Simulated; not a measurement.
# Si3Os: one candidate structure, part 2 of 2

Aim: relax Si3Os from this start, A15 type (Pm-3n, No. 223), and see where it ends.

DFT PBE, scalar-relativistic, plane waves, PAW. Earlier steps stand in the parts before.

**4. Relaxing cell and atoms**

File input.yaml:

```yaml
crystal:
  lattice:
    - [4.7833874363, 0.0, 0.0]
    - [0.0, 4.7833874363, 0.0]
    - [0.0, 0.0, 4.7833874363]
  atoms:
    - { symbol: Si, position: [0.0, 0.5, 0.25] }
    - { symbol: Si, position: [0.0, 0.5, 0.75] }
    - { symbol: Si, position: [0.25, 0.0, 0.5] }
    - { symbol: Si, position: [0.75, 0.0, 0.5] }
    - { symbol: Si, position: [0.5, 0.75, 0.0] }
    - { symbol: Si, position: [0.5, 0.25, 0.0] }
    - { symbol: Os, position: [0.0, 0.0, 0.0] }
    - { symbol: Os, position: [0.5, 0.5, 0.5] }
basis:
  ecutwfc: 420
kpoints:
  mp_grid: { grid: [8, 8, 8] }
hamiltonian:
  xc: pbe
scf:
  occupations: { method: gaussian, width: 0.1 }
output:
  forces: true
  stress: true
  eigenvalues: true
  write_density: true
  write_potential: true
  elf: true
  volumetric_format: npy
relax:
  adjacent_minimum: "off"
  f_tol: 0.01
  max_steps: 80
  cell: { stress_tol: 0.05 }
```

Launch:

```bash
> dft run input.yaml --threads 1 --pin off --max-ram 2560MiB --backend cpu --events-out ev --progress --plain --runs-dir out
```

What it wrote, cut to the lines that bear on the results:

```text
Warning: RAYON_NUM_THREADS=1 ignored (pool sized by the plan → 1); use --threads N
[...]
Pseudopotentials: kind: paw
Pseudopotential: Si, paw, valence charge 4, recommended cutoff 420 eV (normal), Si.paw
Pseudopotential: Os, paw, valence charge 16, recommended cutoff 420 eV (normal), Os.paw
Functional definition: PBE
[...]
Crystal: 8 atoms, lattice volume = 109.448 Å³
Basis set: ecut = 420 eV, 2103 PW (Γ), exchange–correlation on 64×64×64 points (8 copies of the dense FFT grid, shifted against one another)
Bands: 36, of which v1, the nominal top of the filled ones, is band 28 counted from 1 (27 counted from 0)
Symmetry: 48 space group operations
Space group: Pm-3n (ITA 223), of the structure as read, at distance tolerance 4.8e-5 Å
k-points: 35 of 512
[...]
SCF iter   1: F=—  HF=-26582.055616 eV  |F-HF|=—  |Δ(HF+E_count)|=         —  Δρ=8.04e-3  dr2=6.90e-2  ethr=1.77e-3  ⟨swp⟩=6.7  Hψ=5594  notcnv=0
[...]
--- Relaxed structure (2 steps of the walk, 2 accepted, 1 SCFs on fresh bases) ---
  F+E_penalty+E_count = -26582.04679959 eV   max|allowed force component| = 2.359e-16 eV/Å   (the final SCF, on the basis selected at the relaxed cell)
  cell:  # Å, volume = 109.5602 Å³
    - [4.785025126093707, -6.269303204385533e-38, 1.4043239177823593e-35]
    - [-6.269303204385533e-38, 4.785025126093707, -2.0061770254033706e-36]
    - [1.4043239177823593e-35, -2.0061770254033706e-36, 4.785025126093707]
  atoms:
    - { symbol: Si, position: [-3.166508409260599e-34, 0.5, 0.25] }
    - { symbol: Si, position: [-3.166508409260599e-34, 0.5, 0.7499999999999999] }
    - { symbol: Si, position: [0.25, 5.085286683746327e-35, 0.5] }
    - { symbol: Si, position: [0.7499999999999999, -4.309387272205649e-35, 0.5] }
    - { symbol: Si, position: [0.5, 0.7499999999999999, -8.846826060641162e-36] }
    - { symbol: Si, position: [0.5, 0.25, -1.5557307457749716e-35] }
    - { symbol: Os, position: [-1.4888880599834605e-34, -6.186225037959447e-36, -3.23335109505211e-35] }
    - { symbol: Os, position: [0.5, 0.5, 0.5] }
```

Wall time 18 s (1 thread of AMD EPYC 7B13 (Zen 3), shared host); peak memory 0.46 GiB.

The steps of the relaxation:

```csv
step,E - E(step 1) (eV/cell),largest force component (eV/Å),pressure (GPa),volume (Å³)
1,0.0000,0.0000,0.16,109.45
2,0.0000,0.0000,-0.01,109.56
3,0.0000,0.0000,-0.01,109.56
```

Step 1 is the start. Step 3 repeats the geometry before it on a plane-wave basis chosen anew for that cell, so its energy need not be comparable with the rows above.

|  | before | after | change |
| --- | --- | --- | --- |
| a (Å) | 4.783 | 4.785 | 0.0 % |
| b (Å) | 4.783 | 4.785 | 0.0 % |
| c (Å) | 4.783 | 4.785 | 0.0 % |
| volume (Å³/atom) | 13.68 | 13.70 | +0.1 % |
| shortest distance (Å) | 2.392 | 2.393 | 0.0 % |
| space group (0.01 Å) | Pm-3n | Pm-3n | same |

Forces and stress were held to the start's 48 operations: a distortion of lower symmetry was not tested.

Density in a lattice plane of the grid's cell (edges 4.79 and 4.79 Å, at 0.000 of the third edge), which holds Si and Os.

Values in e/Å³, 12 rows by 12 columns:
```
7.07 5.02 1.20 0.38 0.31 0.34 0.36 0.34 0.31 0.38 1.20 5.02
1.88 1.22 0.52 0.29 0.24 0.23 0.23 0.23 0.24 0.29 0.52 1.22
0.45 0.43 0.38 0.31 0.24 0.20 0.18 0.20 0.24 0.31 0.38 0.43
0.35 0.39 0.44 0.39 0.34 0.27 0.23 0.27 0.34 0.39 0.44 0.39
0.40 0.45 0.35 0.20 0.30 0.40 0.36 0.40 0.30 0.20 0.35 0.45
0.44 0.45 0.21 0.05 0.21 0.45 0.44 0.45 0.21 0.05 0.21 0.45
0.40 0.45 0.35 0.20 0.30 0.40 0.36 0.40 0.30 0.20 0.35 0.45
0.35 0.39 0.44 0.39 0.34 0.27 0.23 0.27 0.34 0.39 0.44 0.39
0.45 0.43 0.38 0.31 0.24 0.20 0.18 0.20 0.24 0.31 0.38 0.43
1.88 1.22 0.52 0.29 0.24 0.23 0.23 0.23 0.24 0.29 0.52 1.22
7.07 5.02 1.20 0.38 0.31 0.34 0.36 0.34 0.31 0.38 1.20 5.02
7.75 7.07 1.88 0.45 0.35 0.40 0.44 0.40 0.35 0.45 1.88 7.07
```
Columns run along the first of these edges and rows up along the second, over one cell in 12 and 12 even steps from the bottom left corner. Atoms in the plane (fractional): Si at (0.25, 0.50), Si at (0.75, 0.50), Os at (1.00, 1.00).

ELF in the same plane.

Ten even steps from ' ' (0.20) to '@' (0.74):
```
==**%%%%==....--++##%%%%%%%%%%##++--....==%%%%**
%%%%%%**::....--==++**********++==--....::**%%%%
****++--....::----------------------::....--++**
......::----==--::::..........::::--==----::....
....--==**##**++--::..      ..::--++**##**==--..
====**%%@@@@%%##++==::......::==++##%%@@@@%%**==
**##%%@@@@%%##**++++++==--==++++++**##%%@@@@%%##
%%%%@@@@**==--::--++##******##++--::--==**@@@@%%
@@@@@@**--::--::..++%%%%%%%%%%++..::--::--**@@@@
@@@@%%++..==%%==..++%%@@@@@@%%++..==%%==..++%%@@
@@@@@@**--::--::..++%%%%%%%%%%++..::--::--**@@@@
%%%%@@@@**==--::--++##******##++--::--==**@@@@%%
**##%%@@@@%%##**++++++==--==++++++**##%%@@@@%%##
====**%%@@@@%%##++==::......::==++##%%@@@@%%**==
....--==**##**++--::..      ..::--++**##**==--..
......::----==--::::..........::::--==----::....
****++--....::----------------------::....--++**
%%%%%%**::....--==++**********++==--....::**%%%%
==**%%%%==....--++##%%%%%%%%%%##++--....==%%%%**
  --%%%%==....--**##%%@@@@@@%%##**--....==%%%%--
```
Columns run along the first of these edges and rows up along the second, over one cell in 24 and 20 even steps from the bottom left corner. Atoms in the plane (fractional): Si at (0.25, 0.50), Si at (0.75, 0.50), Os at (1.00, 1.00).

Both are smooth fields of the valence electrons: close to the nuclei they are not physical.

The highest ELF values outside the cores: 0.76 on the Si–Os line, 0.9 Å from Si; 0.72 on the Si–Si line, 1.0 Å from Si.

**5. Results**

The summary covers parts 1 to 2. Changes of volume or cell count from the first structure of part 1.

Formation energies count from the elements, computed with the same settings in runs not shown here.

| quantity | value |
| --- | --- |
| cell | a = 4.785 Å, b = 4.785 Å, c = 4.785 Å, α = 90.00°, β = 90.00°, γ = 90.00° |
| space group | Pm-3n (No. 223) |
| volume | 13.70 Å³/atom |
| gap on the mesh | none (metal) |
| formation energy from the elements | +0.240 eV/atom |

The space group stayed Pm-3n, and from the first guess the volume went from 15.02 to 13.70 Å³/atom. The formation energy of +0.24 eV/atom is positive, so the elements lie lower than this structure; another structure of the compound can lie lower. The runs treat Os without spin-orbit coupling.
